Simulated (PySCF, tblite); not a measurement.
# C₆H₁₀AlBrS: geometry, infrared bands and NMR shifts

What infrared bands and NMR shifts should C₆H₁₀AlBrS (`CSC1=[C]([AlH][Br])CCC1`) show?

The runs use tblite 0.8.0 and PySCF 2.14.0, with density-fitted response routines of our own; the level of theory stands in each step. All values are computed, except where a source is named. Atoms are numbered from 0 throughout.

**1. Starting geometry**

19 atoms, charge 0, multiplicity 1; geometry from: force field or distance geometry start.

Bonds of the start (Å): C0–S1 1.82, S1–C2 1.79, C2–C3 1.35, C3–Al4 1.97, Al4–Br5 2.38, C3–C6 1.49, C6–C7 1.54, C7–C8 1.53, C8–C2 1.49, C0–H9 1.12, C0–H10 1.12, C0–H11 1.10, Al4–H12 1.59, C6–H13 1.11, C6–H14 1.11, C7–H15 1.12, C7–H16 1.12, C8–H17 1.11, C8–H18 1.11.

**2. Optimising the geometry with GFN2-xTB**

Job settings and geometry (Å):

```
{"job": {"kind": "relax", "xc": "GFN2-xTB", "basis": "xTB"}, "charge": 0, "multiplicity": 1}
C      2.698500     0.567200     0.480000
S      2.119000    -0.685500    -0.713000
C      0.415200    -0.594600    -0.169700
C     -0.508600     0.224000    -0.709100
Al    -0.232900     1.518600    -2.163600
Br    -2.053500     2.845500    -2.928300
C     -1.835700     0.040300    -0.059500
C     -1.601200    -1.016300     1.031700
C     -0.141200    -1.460000     0.901600
H      2.488900     0.231900     1.524300
H      2.165300     1.530100     0.292500
H      3.777300     0.719600     0.354900
H      1.208200     1.690100    -2.818900
H     -2.174400     0.994700     0.388500
H     -2.579500    -0.309800    -0.803000
H     -1.795400    -0.585300     2.046600
H     -2.287000    -1.884200     0.881000
H     -0.076200    -2.529500     0.599200
H      0.403400    -1.287400     1.857200
```

Command:

```console
$ OMP_NUM_THREADS=1 python probes_run.py task.json out
```

One launch serves the whole session: the jobs run in the order shown.

Standard output:

```text
step      E/eV     max force
  0    -717.77936    1.463
  1    -717.91366    1.213
  2    -717.98682    0.682
  3    -718.01489    0.397
  4    -718.03176    0.487
  5    -718.04125    0.363
  6    -718.04929    0.248
  7    -718.05578    0.245
  8    -718.06235    0.196
  9    -718.06802    0.223
 10    -718.07228    0.181
 11    -718.07573    0.128
 12    -718.07929    0.155
 13    -718.08306    0.165
 14    -718.08649    0.148
 15    -718.08929    0.111
 16    -718.09188    0.127
 17    -718.09450    0.154
 18    -718.09681    0.138
 19    -718.09867    0.145
 20    -718.10062    0.142
 21    -718.10367    0.213
 22    -718.10875    0.315
 23    -718.11473    0.323
 24    -718.11935    0.207
 25    -718.12215    0.086
 26    -718.12335    0.096
 27    -718.12467    0.100
 28    -718.12597    0.080
 29    -718.12758    0.097
 30    -718.12948    0.108
 31    -718.13162    0.133
 32    -718.13342    0.113
 33    -718.13470    0.072
 34    -718.13581    0.081
 35    -718.13704    0.101
 36    -718.13826    0.098
 37    -718.13919    0.061
 38    -718.13984    0.056
 39    -718.14042    0.056
 40    -718.14109    0.077
 41    -718.14182    0.070
 42    -718.14249    0.063
 43    -718.14310    0.064
 44    -718.14367    0.057
 45    -718.14422    0.061
 46    -718.14485    0.068
 47    -718.14570    0.087
 48    -718.14693    0.096
 49    -718.14860    0.111
 50    -718.15062    0.107
 51    -718.15318    0.131
 52    -718.15730    0.200
 53    -718.16515    0.333
 54    -718.17742    0.493
 55    -718.18972    0.571
 56    -718.22703    0.661
 57    -718.26940    0.464
 58    -718.31743    0.532
 59    -718.33601    0.748
 60    -718.35826    0.459
 61    -718.32489    0.782
 62    -718.39659    0.264
 63    -718.41171    0.246
 64    -718.43898    0.400
 65    -718.45428    0.305
 66    -718.46886    0.342
 67    -718.48391    0.367
 68    -718.49969    0.394
 69    -718.51983    0.428
 70    -718.53756    0.332
 71    -718.55506    0.329
 72    -718.56196    0.266
 73    -718.56818    0.127
 74    -718.57101    0.142
 75    -718.57386    0.127
 76    -718.57713    0.110
 77    -718.57944    0.111
 78    -718.58140    0.131
 79    -718.58364    0.138
 80    -718.58592    0.120
 81    -718.58767    0.091
 82    -718.58883    0.088
 83    -718.58965    0.073
 84    -718.59030    0.063
 85    -718.59083    0.060
 86    -718.59138    0.064
 87    -718.59209    0.072
 88    -718.59301    0.067
 89    -718.59401    0.079
 90    -718.59492    0.060
 91    -718.59566    0.064
 92    -718.59627    0.066
 93    -718.59682    0.058
 94    -718.59734    0.043
 95    -718.59788    0.044
 96    -718.59848    0.048
 97    -718.59908    0.051
 98    -718.59967    0.053
 99    -718.60031    0.056
100    -718.60113    0.056
101    -718.60219    0.068
102    -718.60338    0.079
103    -718.60447    0.072
104    -718.60525    0.063
105    -718.60573    0.037
106    -718.60607    0.037
107    -718.60635    0.037
108    -718.60655    0.032
109    -718.60669    0.025
110    -718.60677    0.019
111    -718.60686    0.021
112    -718.60697    0.029
113    -718.60712    0.032
114    -718.60730    0.030
115    -718.60751    0.039
116    -718.60774    0.047
117    -718.60803    0.048
118    -718.60836    0.046
119    -718.60873    0.052
120    -718.60915    0.063
121    -718.60968    0.069
122    -718.61035    0.064
123    -718.61103    0.052
124    -718.61147    0.041
125    -718.61165    0.040
126    -718.61179    0.037
127    -718.61192    0.029
128    -718.61211    0.016
129    -718.61215    0.014
130    -718.61218    0.012
131    -718.61219    0.011
132    -718.61221    0.007
```

The steps of the relaxation: (not every step is listed)

| step | energy from step 0 (eV) | largest force (eV/Å) |
| --- | --- | --- |
| 0 | 0.0000 | 1.4635 |
| 1 | -0.1343 | 1.2130 |
| 2 | -0.2075 | 0.6818 |
| 3 | -0.2355 | 0.3975 |
| 4 | -0.2524 | 0.4871 |
| 5 | -0.2619 | 0.3627 |
| 6 | -0.2699 | 0.2483 |
| 7 | -0.2764 | 0.2452 |
| 8 | -0.2830 | 0.1964 |
| 19 | -0.3193 | 0.1452 |
| 30 | -0.3501 | 0.1077 |
| 41 | -0.3625 | 0.0705 |
| 52 | -0.3779 | 0.2001 |
| 63 | -0.6323 | 0.2456 |
| 74 | -0.7917 | 0.1422 |
| 85 | -0.8115 | 0.0603 |
| 96 | -0.8191 | 0.0476 |
| 107 | -0.8270 | 0.0366 |
| 118 | -0.8290 | 0.0462 |
| 127 | -0.8326 | 0.0294 |
| 128 | -0.8328 | 0.0161 |
| 129 | -0.8328 | 0.0143 |
| 130 | -0.8328 | 0.0117 |
| 131 | -0.8328 | 0.0107 |
| 132 | -0.8329 | 0.0073 |

Close pairs (by a distance rule), those that changed most:

| bond | before (Å) | after (Å) | change (Å) |
| --- | --- | --- | --- |
| S1–Al4 | 3.535 | 2.526 | -1.009 |
| Al4–Br5 | 2.379 | 2.257 | -0.122 |
| Al4–H12 | 1.592 | 1.539 | -0.053 |
| C0–H9 | 1.117 | 1.085 | -0.032 |
| C3–Al4 | 1.967 | 1.998 | +0.031 |
| C7–H15 | 1.120 | 1.091 | -0.028 |
| C7–H16 | 1.116 | 1.088 | -0.028 |
| C0–H10 | 1.117 | 1.088 | -0.028 |

The next job starts from the end point, and lists it.

**3. Infrared spectrum with GFN2-xTB**

Job settings and geometry (Å):

```
{"job": {"kind": "ir", "xc": "GFN2-xTB", "basis": "xTB"}, "charge": 0, "multiplicity": 1}
C      2.609452     0.648547     0.232908
S      1.699161    -0.235396    -1.075719
C      0.124237    -0.434256    -0.273856
C     -0.878301     0.407254    -0.595708
Al     0.130239     1.582862    -1.857314
Br    -0.112948     1.437685    -4.096200
C     -2.103064    -0.015525     0.177465
C     -1.579619    -1.013146     1.235366
C     -0.223560    -1.511385     0.704502
H      2.637965     0.019464     1.116588
H      2.116599     1.595131     0.446491
H      3.615363     0.817583    -0.137632
H      0.874182     2.796018    -1.271684
H     -2.617114     0.832492     0.630190
H     -2.802717    -0.498703    -0.509681
H     -1.430207    -0.492631     2.182800
H     -2.279215    -1.829329     1.404285
H     -0.312741    -2.470888     0.187269
H      0.522485    -1.626526     1.492468
```

Standard output:

```text
mode    cm-1     km/mol
  1      36.7      1.17
  2      67.5      1.88
  3      93.3      1.30
  4     105.8      0.52
  5     128.1      1.47
  6     137.5      0.06
  7     174.6      2.19
  8     244.8     24.91
  9     270.0      6.95
 10     311.1      2.46
 11     338.5     27.85
 12     433.9      8.69
 13     448.0     10.43
 14     489.0     25.79
 15     519.5    120.68
 16     616.5    333.52
 17     664.7     93.86
 18     708.2     17.99
 19     822.6     18.69
 20     826.0      3.72
 21     897.7      1.15
 22     938.6      3.41
 23     944.4     10.21
 24     969.6      0.38
 25    1017.7      1.48
 26    1054.0      2.79
 27    1088.4      3.23
 28    1103.6      0.75
 29    1132.4     37.28
 30    1182.1      2.87
 31    1183.5      1.00
 32    1272.0      4.23
 33    1280.8      0.47
 34    1307.5      0.33
 35    1313.7      0.58
 36    1431.1      7.09
 37    1438.7      6.29
 38    1459.2      5.01
 39    1467.8      3.71
 40    1491.3      1.83
 41    1561.6     22.19
 42    1801.9    247.24
 43    2944.6     13.53
 44    2951.8     11.18
 45    2977.7     17.16
 46    2985.9     49.23
 47    2995.1     23.28
 48    2995.2     12.44
 49    3017.2     42.23
 50    3047.3      1.81
 51    3058.2      1.99
```

Which atoms move in the most intense modes:

| cm⁻¹ | km/mol | atoms |
| --- | --- | --- |
| 338 | 27.9 | Al4 44 %, S1 13 %, C3 11 % |
| 520 | 120.7 | H12 65 %, Al4 22 % |
| 616 | 333.5 | H12 68 % |
| 665 | 93.9 | C6 16 %, H15 12 %, H12 11 %, C8 10 % |
| 1132 | 37.3 | C3 44 %, H13 12 %, C2 11 % |
| 1802 | 247.2 | H12 96 % |
| 2986 | 49.2 | H15 55 %, H18 22 % |
| 3017 | 42.2 | H16 89 % |

**4. Nuclear shieldings: PBE0/pcSseg-1**

Settings changed since step 3:

```diff
@@ -1,2 +1,2 @@
-{"job": {"kind": "ir", "xc": "GFN2-xTB", "basis": "xTB"}, "charge": 0, "multiplicity": 1}
+{"job": {"kind": "nmr", "xc": "PBE0", "basis": "pcSseg-1"}, "charge": 0, "multiplicity": 1}
 C      2.609452     0.648547     0.232908
```

With the program's defaults for keys left out, this is: GIAO PBE0/pcSseg-1 NMR shielding, non-relativistic, gas phase.

Standard output:

```text
coarse grid: 75800 points
cycle   1  E = -3448.2754278995  dE = -9.641e-02  |g| = 7.777e-01  |ddm| = 4.227e+00
cycle   2  E = -3448.2512702785  dE =  2.416e-02  |g| = 6.007e-01  |ddm| = 1.024e+00
cycle   3  E = -3448.3108144211  dE = -5.954e-02  |g| = 2.850e-01  |ddm| = 9.026e-01
cycle   4  E = -3448.3311825290  dE = -2.037e-02  |g| = 6.576e-02  |ddm| = 3.400e-01
cycle   5  E = -3448.3320984740  dE = -9.159e-04  |g| = 2.415e-02  |ddm| = 9.328e-02
cycle   6  E = -3448.3322382578  dE = -1.398e-04  |g| = 4.557e-03  |ddm| = 2.964e-02
cycle   7  E = -3448.3322427953  dE = -4.538e-06  |g| = 1.643e-03  |ddm| = 7.238e-03
final grid: 157680 points
cycle   8  E = -3448.3322041341  dE =  5.686e-07  |g| = 2.282e-03  |ddm| = 5.491e-03
cycle   9  E = -3448.3322025730  dE =  1.561e-06  |g| = 3.305e-03  |ddm| = 6.737e-03
cycle  10  E = -3448.3322055071  dE = -2.934e-06  |g| = 1.787e-04  |ddm| = 4.116e-03
cycle  11  E = -3448.3322055155  dE = -8.447e-09  |g| = 2.102e-05  |ddm| = 2.316e-04
cycle  12  E = -3448.3322055156  dE = -8.913e-11  |g| = 5.573e-06  |ddm| = 3.089e-05
converged SCF energy = -3448.3322055156

GIAO shielding tensors (ppm)
atom      isotropic    diamagn.    paramagn.     s11        s22        s33       span
  0 C      161.352     251.735     -90.382    134.272    162.199    187.585     53.314
  1 S      565.099    1058.822    -493.723    405.893    575.311    714.093    308.200
  2 C       33.300     268.222    -234.923    -87.917     84.639    103.177    191.094
  3 C       -5.341     256.676    -262.016   -129.488    -19.942    133.407    262.895
  4 Al     409.379     795.109    -385.730    386.543    393.285    448.309     61.766
  5 Br    2696.863    3124.682    -427.819   2472.662   2742.798   2875.130    402.468
  6 C      144.435     249.752    -105.317    115.200    149.245    168.859     53.659
  7 C      158.229     249.212     -90.982    128.221    171.670    174.797     46.575
  8 C      147.912     246.010     -98.098    116.237    155.204    172.296     56.058
  9 H       29.190      30.912      -1.722     24.042     27.751     35.777     11.734
 10 H       29.262      30.957      -1.695     24.243     28.891     34.651     10.408
 11 H       29.876      28.831       1.045     24.843     26.174     38.611     13.768
 12 H       27.096      29.394      -2.298     22.888     26.393     32.006      9.117
 13 H       28.884      29.732      -0.849     24.175     27.777     34.700     10.525
 14 H       28.870      29.535      -0.665     24.215     27.839     34.556     10.340
 15 H       29.779      30.890      -1.111     24.774     28.139     36.423     11.650
 16 H       29.542      29.460       0.082     24.953     27.265     36.407     11.454
 17 H       29.073      30.326      -1.252     24.277     28.057     34.886     10.610
 18 H       29.330      31.277      -1.947     24.483     29.363     34.143      9.660
```

It took 73 s on 1 thread of Arm Neoverse V1, shared host; peak memory 1.2 GiB.

Shifts follow as δ = σ(reference) − σ, with reference shieldings (ppm) from runs at the same level and on the same kind of geometry: ¹H TMS 31.72, ¹³C TMS 186.9, ³³S CS2 504, ²⁷Al AlH4- 490.0, ⁷⁹Br HBr 2622. The references are single molecules in the gas phase. Shifts against hydride references such as AlH4− lie on their own scale. Atoms listed in one row are averaged.

| atoms | environment | σ (ppm) | δ (ppm) |
| --- | --- | --- | --- |
| C3 | fully substituted alkene carbon | -5.3 | 192.3 |
| C2 | fully substituted alkene carbon | 33.3 | 153.6 |
| C6 | allylic sp3 CH2 | 144.4 | 42.5 |
| C8 | allylic sp3 CH2 | 147.9 | 39.0 |
| C7 | sp3 CH2 in a ring | 158.2 | 28.7 |
| C0 | methyl carbon bonded to S | 161.4 | 25.6 |
| H12 |  | 27.10 | 4.62 |
| H13, H14 | hydrogen on an allylic sp3 CH2 | 28.88 | 2.84 |
| H17, H18 | hydrogen on an allylic sp3 CH2 | 29.20 | 2.52 |
| H9, H10, H11 | hydrogen on a methyl carbon bonded to S | 29.44 | 2.27 |
| H15, H16 | hydrogen on an sp3 CH2 in a ring | 29.66 | 2.06 |
| S1 |  | 565 | -61 |
| Al4 |  | 409.4 | 80.6 |
| Br5 | bromine bonded to Al | 2697 | -75 |

Charges from the same density, by scheme (e):

| atoms | Mulliken | IAO | Hirshfeld | ESP fit |
| --- | --- | --- | --- | --- |
| C0 | -0.35 | -0.50 | -0.11 | -0.28 |
| S1 | 0.02 | 0.25 | 0.12 | -0.11 |
| C2 | -0.48 | -0.14 | -0.03 | 0.12 |
| C3 | -0.27 | -0.29 | -0.14 | -0.21 |
| Al4 | 0.88 | 0.66 | 0.34 | 0.50 |
| Br5 | -0.41 | -0.32 | -0.22 | -0.29 |
| C6 | -0.13 | -0.26 | -0.07 | -0.08 |
| C7 | -0.24 | -0.26 | -0.06 | -0.02 |
| C8 | -0.07 | -0.27 | -0.08 | -0.21 |

Mayer bond orders: C0–S1 0.94, S1–C2 1.00, C2–C3 1.71, C3–Al4 0.77, Al4–Br5 0.95, C3–C6 1.02, C6–C7 1.03, C7–C8 1.02, C8–C2 0.97.

Ring of atoms C2, C3, C6, C7, C8: NICS(0) -2.6, NICS(1) -3.4, NICS(1)zz -2.5 ppm (means of both faces).

**5. Results**

| quantity | value |
| --- | --- |
| strongest single infrared mode (GFN2-xTB) | 616 cm⁻¹, 334 km/mol |
| zero-point energy (GFN2-xTB) | 88.3 kcal/mol |
| ¹³C shifts against TMS (PBE0/pcSseg-1) | 192.3, 153.6, 42.5, 39.0, 28.7, 25.6 ppm |
| ¹H shifts against TMS (PBE0/pcSseg-1, means over atoms taken as alike) | 4.62, 2.84, 2.52, 2.27, 2.06 ppm |
| ³³S shifts against CS2 (PBE0/pcSseg-1) | -61 ppm |
| ²⁷Al shifts against AlH4- (PBE0/pcSseg-1) | 80.6 ppm |
| ⁷⁹Br shifts against HBr (PBE0/pcSseg-1) | -75 ppm |

In words: The optimisation took 132 steps and gained 0.833 eV; among the close pairs (by a distance rule), S1–Al4 changed most, from 3.535 to 2.526 Å. No mode is imaginary among the 51: a minimum at this level. The strongest single mode, at 616 cm⁻¹, moves mainly H12. GFN2-xTB is a fitted tight-binding method: band positions and strengths are rough. Its intensities can rank the bands wrongly. At PBE0/pcSseg-1: Shielding is most anisotropic at Br5 (span 402 ppm, paramagnetic term -428 ppm). Spin-orbit coupling is left out, which matters for shieldings and couplings at and beside the heavy atoms.
